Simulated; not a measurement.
# RbGdS2 (001): surface energy and levels, part 2 of 3

The task, for RbGdS2: cut the (001) surface, relax it and get its surface energy and levels.

DFT PBE, scalar-relativistic, plane waves, PAW.

**4. Single point on the unrelaxed (001) slab**

The cell repeats along c, and a dipole correction in the vacuum removes the field between the copies.

File input.yaml:

```yaml
crystal:
  lattice:
    - [4.1317386024, 0.0, 0.0]
    - [-2.0658693012, 3.5781905914, 0.0]
    - [0.0, 0.0, 27.9905317946]
  atoms:
    - { symbol: Rb, position: [0.3333333333, 0.6666666667, 0.2679477494] }
    - { symbol: S, position: [0.0, 0.0, 0.352150698] }
    - { symbol: Gd, position: [0.6666666667, 0.3333333333, 0.4050246119], spin: 7.59 }
    - { symbol: S, position: [0.3333333333, 0.6666666667, 0.4578985257] }
    - { symbol: Rb, position: [0.0, 0.0, 0.5421014743] }
    - { symbol: S, position: [0.6666666667, 0.3333333333, 0.6263044228] }
    - { symbol: Gd, position: [0.3333333333, 0.6666666667, 0.6791783367], spin: 7.59 }
    - { symbol: S, position: [0.0, 0.0, 0.7320522506] }
basis:
  ecutwfc: 420
kpoints:
  mp_grid: { grid: [9, 9, 1] }
hamiltonian:
  xc: pbe
scf:
  occupations: { method: gaussian, width: 0.05 }
  lower_state_search: "off"
output:
  forces: true
  eigenvalues: true
  populations: true
magnetization:
  spin_polarized: true
efield:
  axis: 3
  dipole_correction: true
  ramp_width: 0.04
```

Run with:

```bash
$ dft run input.yaml --threads 2 --pin off --max-ram 5632MiB --backend cpu --events-out ev --progress --plain --runs-dir out
```

Log:

```text
Warning: RAYON_NUM_THREADS=2 ignored (pool sized by the plan → 2); use --threads N
Gd: projections on atomic orbitals take those of the free atom [Kr 4d10] 4f7 5s2 5p6 5d1 6s2, of charge +0.00 (hamiltonian.pseudopotentials.projection_atoms); the dataset's partial waves leave at most 2.5e-4 of an orbital's norm unspanned inside its sphere
Engine: dft, x86_64-unknown-linux-gnu
Pseudopotentials: kind: paw
Pseudopotential: Rb, paw, valence charge 9, recommended cutoff 420 eV (normal), Rb.paw
Pseudopotential: S, paw, valence charge 6, recommended cutoff 420 eV (normal), S.paw
Pseudopotential: Gd, paw, valence charge 18, recommended cutoff 420 eV (normal), Gd.paw
Functional definition: PBE
  parameter kappa = 0.804
  parameter beta = 0.06672455060314922
  exchange = pbe_x(kappa = kappa, mu = beta*pi^2/3)
  correlation = pbe_c(beta = beta)
Crystal: 8 atoms, lattice volume = 413.816 Å³
Basis set: ecut = 420 eV, 8013 PW (Γ), exchange–correlation on 60×60×384 points (8 copies of the dense FFT grid, shifted against one another)
Bands: 56, of which v1, the nominal top of the filled ones, is band 39 counted from 1 (38 counted from 0)
Symmetry: 6 space group operations
k-points: 12 of 81 (time reversal used)
Non-local potential: Rb, projectors of the file, l = 0: 3, l = 1: 2, l = 2: 2
Non-local potential: S, projectors of the file, l = 0: 2, l = 1: 2, l = 2: 2
Non-local potential: Gd, projectors of the file, l = 0: 3, l = 1: 2, l = 2: 2, l = 3: 3
PAW form: soft (Blöchl's): semilocal exchange-correlation on the pseudo side does not see the compensation charge
PAW one-centre angular grid: Rb, 110 points (default); XC on 64 Gauss nodes
PAW one-centre angular grid: S, 110 points (default); XC on 64 Gauss nodes
PAW one-centre angular grid: Gd, 590 points (default); XC on 64 Gauss nodes
Initial density: superposition of atomic densities (neutral atoms: chi_scale 0, normalization atom)
Starting moments: Σ|m| = 15.18 μB on 2 of 8 sites
Initial wavefunctions: pseudopotential atomic-orbital guess
Functional: x = pbe(κ = 0.804, μ = 0.2195149727645171), c = pbe(β = 0.06672455060314922)
SCF iter   1: F=—  HF=-28819.530470 eV  |F-HF|=—  |Δ(HF+E_count)|=         —  Δρ=1.12e-1 (↑8.90e-2 ↓1.12e-1)  dr2=2.11e1  dr2_m=3.74e1  M=14.000 μB ∫|m|=14.715 μB  β_m=1.00  ethr=3.10e-3  p=0.000 e·Å  D=3.55e-9 V/Å  ΔV_dip=-0.00 eV  dr2_dipole=1.10e1  V_vac-E_F(+/−)=6.68/6.68 eV  ⟨swp⟩=8.6  Hψ=5887  notcnv=0
efield: sawtooth ramp at fractional position 0.9800 (placed from the atoms, in the widest stretch of the axis that holds none; the zero of the levels goes with the place), width 0.0400; the density the first Hamiltonian is built on has a dipole p = 0.000 e·Å; the dipole correction subtracts the counter field D = 3.55e-9 V/Å, which shifts the + side's vacuum level by -0.00 eV against the − side's; the planar-averaged density in the ramp window peaks in size at 3.0e-8 e/Å³
preconditioner: auto → Resta (q_TF=auto, 2.066 Å⁻¹)  ε∞=3.3  [insulator: Δε(μ)=2.123 eV  Ē_g=9.657 eV  σ=0.050 eV  W_gap=1.00  n_scr=72 (ndim 8)  ℏωp=14.6 eV  f_vac=0.408  D(μ)=0.00/eV (n_scr^D=0)  ε∞_Penn≈3.3  vacuum switching on, ρ_ref=6.8e-3 e/Å³]
spin=Collinear: Resta preconditioning applied to the charge; magnetization (m = ρ↑ − ρ↓) channel mixes plain (no charge-response kernel on spin).
SCF iter   2: F=—  HF=-28827.531076 eV  |F-HF|=—  |Δ(HF+E_count)|=    8.00e0  Δρ=2.89e-1 (↑3.55e-2 ↓2.89e-1)  dr2=1.98e3  dr2_m=7.69e1  M=6.811 μB ∫|m|=7.530 μB  β_m=0.30  ethr=3.10e-3  p=-0.749 e·Å  D=-3.27e-1 V/Å  ΔV_dip=9.16 eV  dr2_dipole=9.47e2  V_vac-E_F(+/−)=10.74/1.58 eV  ⟨swp⟩=10.0  Hψ=5350  notcnv=0  defer=96  κ⁻¹=1.0e0(r=1)
preconditioner: auto → LDOS  [metal: Δε(μ)=0.007 eV  Ē_g=8.681 eV  σ=0.050 eV  W_gap=0.08  n_scr=72 (ndim 8)  ℏωp=14.3 eV  f_vac=0.415  D(μ)=9.12/eV (n_scr^D=70)]
spin=Collinear: LDOS preconditioning applied to the charge; magnetization (m = ρ↑ − ρ↓) channel mixes plain (no charge-response kernel on spin).
SCF iter   3: F=—  HF=-28817.687196 eV  |F-HF|=—  |Δ(HF+E_count)|=    9.84e0  Δρ=7.31e-2 (↑5.46e-2 ↓7.31e-2)  dr2=1.47e1  dr2_m=1.49e1  M=14.000 μB ∫|m|=14.220 μB  β_m=1.00  ethr=3.10e-3  p=-0.126 e·Å  D=-5.52e-2 V/Å  ΔV_dip=1.55 eV  dr2_dipole=9.90e0  V_vac-E_F(+/−)=6.01/4.46 eV  ⟨swp⟩=5.3  Hψ=3477  notcnv=0  defer=171  κ⁻¹=1.2e-4(r=2)
SCF iter   4: F=—  HF=-28822.018576 eV  |F-HF|=—  |Δ(HF+E_count)|=    4.33e0  Δρ=2.23e-1 (↑2.23e-1 ↓2.01e-2)  dr2=8.36e2  dr2_m=4.11e1  M=8.766 μB ∫|m|=9.584 μB  β_m=0.30  ethr=3.10e-3  p=-0.748 e·Å  D=-3.27e-1 V/Å  ΔV_dip=9.15 eV  dr2_dipole=1.63e2  V_vac-E_F(+/−)=6.90/-2.25 eV  ⟨swp⟩=14.8  Hψ=9441  notcnv=0  defer=156  κ⁻¹=1.1e-4(r=3)
SCF iter   5: F=—  HF=-28816.267800 eV  |F-HF|=—  |Δ(HF+E_count)|=    5.75e0  Δρ=4.14e-2 (↑2.38e-2 ↓4.14e-2)  dr2=9.15e0  dr2_m=3.92e0  M=13.983 μB ∫|m|=14.148 μB  β_m=0.30  ethr=3.10e-3  p=-0.332 e·Å  D=-1.45e-1 V/Å  ΔV_dip=4.07 eV  dr2_dipole=6.92e0  V_vac-E_F(+/−)=6.62/2.55 eV  ⟨swp⟩=9.9  Hψ=5973  notcnv=0  defer=140  κ⁻¹=2.8e-5(r=4)
SCF iter   6: F=—  HF=-28818.366869 eV  |F-HF|=—  |Δ(HF+E_count)|=    2.10e0  Δρ=3.05e-2 (↑1.64e-2 ↓3.05e-2)  dr2=7.36e0  dr2_m=2.04e0  M=13.954 μB ∫|m|=14.121 μB  β_m=1.20  ethr=3.10e-3  p=-0.358 e·Å  D=-1.56e-1 V/Å  ΔV_dip=4.38 eV  dr2_dipole=6.04e0  V_vac-E_F(+/−)=6.98/2.60 eV  ⟨swp⟩=4.5  Hψ=2461  notcnv=0  defer=143
Mixer restart at iter 6: flushing history
spin-set hold released at iteration 6 (site moments contracting): the magnetisation degrees of freedom join the quasi-Newton model from the next iteration; the mixer history was flushed
SCF iter   7: F=—  HF=-28817.706822 eV  |F-HF|=—  |Δ(HF+E_count)|=   6.60e-1  Δρ=8.36e-3 (↑8.36e-3 ↓3.51e-3)  dr2=2.19e0  dr2_m=4.42e-2  M=13.740 μB ∫|m|=14.265 μB  β_m=0.43  ethr=3.10e-3  p=-0.391 e·Å  D=-1.71e-1 V/Å  ΔV_dip=4.79 eV  dr2_dipole=1.22e0  V_vac-E_F(+/−)=7.16/2.37 eV  ⟨swp⟩=3.9  Hψ=2800  notcnv=0  defer=144
density mixer auto → msr1: a metal under ldos (density of states about μ 0.57 of a free-electron gas's, 72 screened modes)
SCF iter   8: F=—  HF=-28819.163352 eV  |F-HF|=—  |Δ(HF+E_count)|=    1.46e0  Δρ=1.64e-2 (↑1.64e-2 ↓1.57e-2)  dr2=3.76e-1  dr2_m=9.71e-1  M=13.531 μB ∫|m|=14.423 μB  β_m=0.71  ethr=2.81e-3  p=-0.416 e·Å  D=-1.82e-1 V/Å  ΔV_dip=5.09 eV  dr2_dipole=1.07e-1  V_vac-E_F(+/−)=7.25/2.16 eV  ⟨swp⟩=5.6  Hψ=2812  notcnv=0  defer=133
SCF iter   9: F=—  HF=-28820.416142 eV  |F-HF|=—  |Δ(HF+E_count)|=    1.25e0  Δρ=4.52e-3 (↑4.52e-3 ↓4.45e-3)  dr2=6.27e-1  dr2_m=1.63e-3  M=13.639 μB ∫|m|=14.481 μB  β_m=0.55  ethr=4.82e-4  p=-0.329 e·Å  D=-1.44e-1 V/Å  ΔV_dip=4.03 eV  dr2_dipole=1.27e-1  V_vac-E_F(+/−)=7.12/3.09 eV  ⟨swp⟩=8.8  Hψ=4505  notcnv=0  defer=139
[... 12 lines left out ...]
SCF iter  22: F=—  HF=-28820.236535 eV  |F-HF|=—  |Δ(HF+E_count)|=   7.00e-7  Δρ=4.06e-6 (↑4.06e-6 ↓3.39e-6)  dr2=3.94e-7  dr2_m=2.73e-8  M=13.563 μB ∫|m|=14.449 μB  β_m=0.59  ethr=2.85e-9  p=-0.351 e·Å  D=-1.54e-1 V/Å  ΔV_dip=4.30 eV  dr2_dipole=2.95e-8  V_vac-E_F(+/−)=7.14/2.84 eV  ⟨swp⟩=2.1  Hψ=1927  notcnv=0  defer=128
SCF iter  23: F=—  HF=-28820.236535 eV  |F-HF|=—  |Δ(HF+E_count)|=   1.79e-7  Δρ=2.62e-6 (↑1.64e-6 ↓2.62e-6)  dr2=2.36e-7  dr2_m=4.54e-9  M=13.563 μB ∫|m|=14.449 μB  β_m=0.66  ethr=5.05e-10  p=-0.351 e·Å  D=-1.54e-1 V/Å  ΔV_dip=4.30 eV  dr2_dipole=4.45e-9  V_vac-E_F(+/−)=7.14/2.84 eV  ⟨swp⟩=2.1  Hψ=1952  notcnv=0  defer=128
iter 24 met the thresholds in force, and the SCF goes on: an eigenvalue changes by 1.25 meV, over its tolerance of 0.50 meV (output.eigenvalues, Limitations)
SCF iter  24: F=-28820.236535 eV  HF=-28820.236535 eV  |F-HF|=1.30e-8  |Δ(HF+E_count)|=   3.44e-8  Δρ=1.09e-6 (↑7.70e-7 ↓1.09e-6)  dr2=4.83e-8  dr2_m=1.12e-9  M=13.563 μB ∫|m|=14.449 μB  β_m=0.65  ethr=1.28e-10  p=-0.351 e·Å  D=-1.54e-1 V/Å  ΔV_dip=4.30 eV  dr2_dipole=2.72e-9  V_vac-E_F(+/−)=7.14/2.84 eV  ⟨swp⟩=20.5  Hψ=9843  notcnv=0
iter 25 met the thresholds in force, and the SCF goes on: an eigenvalue changes by 1.28 meV, over its tolerance of 0.50 meV (output.eigenvalues, Limitations)
SCF iter  25: F=-28820.236535 eV  HF=-28820.236535 eV  |F-HF|=7.00e-9  |Δ(HF+E_count)|=   1.97e-8  Δρ=8.14e-7 (↑4.65e-7 ↓8.14e-7)  dr2=1.91e-8  dr2_m=1.01e-9  M=13.563 μB ∫|m|=14.449 μB  β_m=1.00  ethr=6.20e-11  p=-0.351 e·Å  D=-1.54e-1 V/Å  ΔV_dip=4.30 eV  dr2_dipole=5.05e-9  V_vac-E_F(+/−)=7.14/2.84 eV  ⟨swp⟩=2.6  Hψ=3988  notcnv=0
Mixer restart at iter 25: flushing history
SCF iter  26: F=-28820.236423 eV  HF=-28820.236536 eV  |F-HF|=1.14e-4  |Δ(HF+E_count)|=   1.28e-6  Δρ=1.40e-5 (↑1.40e-5 ↓4.02e-6)  dr2=5.36e-5  dr2_m=1.64e-7  M=13.562 μB ∫|m|=14.450 μB  β_m=1.00  ethr=2.45e-11  p=-0.351 e·Å  D=-1.54e-1 V/Å  ΔV_dip=4.30 eV  dr2_dipole=6.20e-5  V_vac-E_F(+/−)=7.14/2.84 eV  ⟨swp⟩=3.1  Hψ=2450  notcnv=0  κ⁻¹=1.0e0(r=1)
SCF iter  27: F=-28820.236535 eV  HF=-28820.236535 eV  |F-HF|=2.45e-7  |Δ(HF+E_count)|=   1.24e-6  Δρ=1.95e-6 (↑1.07e-6 ↓1.95e-6)  dr2=1.72e-7  dr2_m=2.71e-9  M=13.563 μB ∫|m|=14.449 μB  β_m=1.00  ethr=2.45e-11  p=-0.351 e·Å  D=-1.53e-1 V/Å  ΔV_dip=4.30 eV  dr2_dipole=7.91e-8  V_vac-E_F(+/−)=7.14/2.84 eV  ⟨swp⟩=2.8  Hψ=2151  notcnv=0  κ⁻¹=3.6e-4(r=2)
SCF iter  28: F=-28820.236535 eV  HF=-28820.236535 eV  |F-HF|=1.89e-8  |Δ(HF+E_count)|=   1.25e-8  Δρ=8.16e-7 (↑4.18e-7 ↓8.16e-7)  dr2=2.33e-8  dr2_m=8.27e-10  M=13.563 μB ∫|m|=14.449 μB  ethr=2.45e-11  p=-0.351 e·Å  D=-1.53e-1 V/Å  ΔV_dip=4.30 eV  dr2_dipole=2.75e-9  V_vac-E_F(+/−)=7.14/2.84 eV  ⟨swp⟩=4.9  Hψ=4062  notcnv=0
WARN: efield: at this solve's end the planar-averaged density reaches 2.73e-5 e/Å³ inside the ramp window [0.9443, 0.0557] (bound 1e-5 e/Å³); the window's nearer edge stands 5.94 Å from this solve's nearest atom along the axis. Its work functions, free energy, forces, stress, dipole, levels and responses can be off, and this figure does not tell by how much. A short vacuum, a low `basis.ecutwfc` or `basis.ecutrho_ratio` and negative occupations (`scf.occupations.method`) can put density there. See the manual's quickstart, § The vacuum guard
SCF 1 converged in 28 iterations: F = -28820.236535 eV  dr2 = 2.33e-8
SCF converged after 28 iterations
an eigenvalue changed by more than its tolerance at an iteration that met the thresholds in force, so the SCF went on 2 times, its first undamped step at iteration 25: the last check found none over its tolerance
Magnetization: 13.5632 μB (45.7816 up, 32.2184 down)
Absolute magnetization: 14.4487 μB (∫|ρ↑−ρ↓|, with the PAW one-centre terms)
Spin contamination: 0.3991 ħ² per cell (⟨S²⟩ above its minimum at these occupations)
Per-site moments (μB) at R_I (Å): [(0.0012144268809915193, 1.3832798431545295), (-0.004566443432777383, 1.1579962731645153), (6.8914110088259655, 1.1579962725558135), (-0.007425994752983461, 1.1579962725558135), (-0.0021173756856695874, 1.3832798423430315), (-0.09527829987851322, 1.1579962731645153), (6.887338476057555, 1.1579962731645153), (-0.2482048165125138, 1.1579962731645153)]
Free energy (F): -28820.236535 eV
Harris-Foulkes:  -28820.236535 eV  (|F-HF|=1.89e-8)
Internal energy: -28820.233208 eV  (E = F + TS)
E sigma→0 (E₀):  -28820.234872 eV
Entropy (-TS):   -0.003327 eV (-0.416 meV/atom)
Fermi energy:    1.851547 eV
Dipole field:    D = -0.153541 V/Å  (p = -0.351133 e·Å, saw-weighted, corrected)
Work function:   Φ+ = 7.1392 eV   Φ− = 2.8412 eV
Levels:          The Fermi level and band energies are counted from a zero that moves with the ramp; work functions are not
Vacuum region:   at the solve's end the planar-averaged density reaches 2.73e-5 e/Å³ inside the ramp window [0.9443, 0.0557] (bound 1e-5 e/Å³)
--- Per-component energies (eV) ---
  E_band       = -736.866108
  E_kinetic    = 1616.137115
  E_local      = -45969.183963  (includes V_loc(G=0)·N_el)
  E_nonlocal   = 1039.552947
  E_hartree    = 22003.447085
  E_xc         = -1117.951576
  E_vxc        = -1131.520388  (∫ρ·V_xc dr)
  E_paw        = -20536.815351  (= ΣΔE_a)
  E_vpaw       = -302.274400  (= ΣTr[D̂ρ^β])
  E_aug_tail   = 0.000005  (compensation charges beyond the density's cutoff)
  E_efield     = 0.026957  (sawtooth field / dipole correction)
  E_vefield    = 3.563126  (∫n·V_field dr)
  E_ewald      = 14144.553573
  E_smearing   = -0.003327  (= −TS)
  E_closure    = 0.000000  (closes the sum)
  Σ components = -28820.236535   (vs F -28820.236535, Δ=0.00e0)
--- Forces (eV/Å), atoms counted from 1 ---
  atom   1  Rb     0.00000000     0.00000000     0.16553923
  atom   2  S     -0.00000000     0.00000000    -0.37422015
  atom   3  Gd     0.00000000     0.00000000     0.37883922
  atom   4  S     -0.00000000    -0.00000000    -0.33392564
  atom   5  Rb     0.00000000     0.00000000     0.34202702
  atom   6  S     -0.00000000     0.00000000    -0.37848431
  atom   7  Gd     0.00000000     0.00000000     1.06890525
  atom   8  S     -0.00000000    -0.00000000    -0.86859348
  max |Σ_I F_I| component: 8.71e-5 eV/Å
--- Band table (eV; the first three rows and the last of 24) ---
  k-point 0 ↑: bands = ["-43.6432", "-41.9163", "-26.8528", "-25.0349", "-21.1426", "-20.9685", "-20.9685", "-19.3924", "-19.2388", "-19.2388", "-11.4607", "-10.8010", "-10.7848", "-10.7848", "-10.2745", "-9.7419", "-8.9971", "-8.9971", "-8.7447", "-8.2563", "-3.1812", "-3.1812", "-3.1603", "-3.1235", "-3.1070", "-3.1070", "-3.0452", "-2.5129", "-1.5690", "-1.5690", "-1.4981", "-1.4981", "-1.4817", "-1.4448", "-1.4221", "-1.4221", "-1.3745", "-0.7624", "-0.3893", "0.1390", "0.1390", "0.1829", "0.1829", "1.3176", "1.7186", "2.1131", "2.1131", "3.3598", "3.4842", "3.4842", "3.7171", "4.6429", "5.1282", "5.2877", "5.2877", "5.5267"]
  k-point 1 ↑: bands = ["-43.6424", "-41.9155", "-26.8484", "-25.0303", "-21.1368", "-20.9930", "-20.9734", "-19.3868", "-19.2632", "-19.2437", "-11.4115", "-10.8485", "-10.7977", "-10.7618", "-10.2838", "-9.7155", "-9.0293", "-9.0106", "-8.7362", "-8.2731", "-3.1829", "-3.1753", "-3.1527", "-3.1213", "-3.1167", "-3.1076", "-3.0553", "-2.3995", "-1.7310", "-1.5165", "-1.4997", "-1.4923", "-1.4700", "-1.4426", "-1.4281", "-1.4227", "-1.3840", "-0.6358", "-0.2852", "-0.2307", "0.0308", "0.0454", "0.1996", "1.4528", "1.6726", "1.8838", "1.9872", "3.2967", "3.5875", "3.7185", "4.0028", "4.7722", "5.1318", "5.2626", "5.3135", "5.5197"]
  k-point 2 ↑: bands = ["-43.6402", "-41.9133", "-26.8372", "-25.0187", "-21.1226", "-21.0537", "-20.9857", "-19.3729", "-19.3236", "-19.2560", "-11.3174", "-10.9649", "-10.8300", "-10.6616", "-10.3246", "-9.6622", "-9.0893", "-9.0445", "-8.7290", "-8.2916", "-3.1829", "-3.1609", "-3.1486", "-3.1288", "-3.1083", "-3.1033", "-3.0764", "-2.1774", "-1.9177", "-1.5003", "-1.4786", "-1.4645", "-1.4391", "-1.4259", "-1.4236", "-1.4076", "-1.4036", "-1.0265", "-0.4156", "-0.2316", "-0.1924", "-0.1154", "0.2842", "1.0650", "1.7565", "1.8193", "1.9554", "3.0136", "4.0091", "4.2432", "4.3500", "4.7980", "5.0964", "5.3987", "5.6693", "5.8397"]
  k-point 11 ↓: bands = ["-40.5844", "-38.8592", "-26.8092", "-24.9920", "-18.9528", "-18.9492", "-18.8930", "-17.2238", "-17.2171", "-17.1425", "-11.2738", "-11.1132", "-10.8378", "-10.3896", "-10.3566", "-9.6081", "-9.2101", "-9.0540", "-8.8849", "-8.3868", "-2.0295", "-1.8761", "-1.6107", "-1.1757", "-0.8696", "-0.7897", "-0.3900", "-0.3633", "0.0967", "0.5931", "1.1655", "1.1881", "2.0581", "2.0596", "2.0631", "2.0875", "2.1208", "2.1266", "2.1491", "3.7362", "3.7390", "3.7456", "3.7909", "3.8049", "3.8260", "3.8359", "3.9685", "4.1180", "4.3402", "5.1321", "5.1545", "5.5261", "5.9072", "6.0369", "6.7193", "6.8204"]
--- Löwdin populations: 8 sites ---
  site symbol       q [e]    m [muB]
     0     Rb      8.4761     0.0085
     1      S      6.6931     0.0031
     2     Gd     17.3675     6.9834
     3      S      6.6122    -0.0017
     4     Rb      8.2544    -0.0039
     5      S      6.6248    -0.1189
     6     Gd     17.3662     6.9963
     7      S      6.3186    -0.3170
  spilling = 0.003681 (of n_electrons = 78.000000)
```

It took 29 s on 2 threads of AMD EPYC 9R45 (Zen 5), shared host; peak memory 0.94 GiB.

This gives work function 7.14 eV (top face), 2.84 eV (bottom face); dipole along +c -0.351 e·Å per cell.

Site by site:

| atom | moment in the atom's sphere (μB) | Löwdin electrons |
| --- | --- | --- |
| Rb1 | 0.00 | 8.48 |
| S2 | 0.00 | 6.69 |
| Gd3 | 6.89 | 17.37 |
| S4 | -0.01 | 6.61 |
| Rb5 | 0.00 | 8.25 |
| S6 | -0.10 | 6.62 |
| Gd7 | 6.89 | 17.37 |
| S8 | -0.25 | 6.32 |

The Löwdin counts miss 0.29 of the 78 electrons, which the atomic orbitals do not span, so they are no charges.

[end of part 2 of 3]
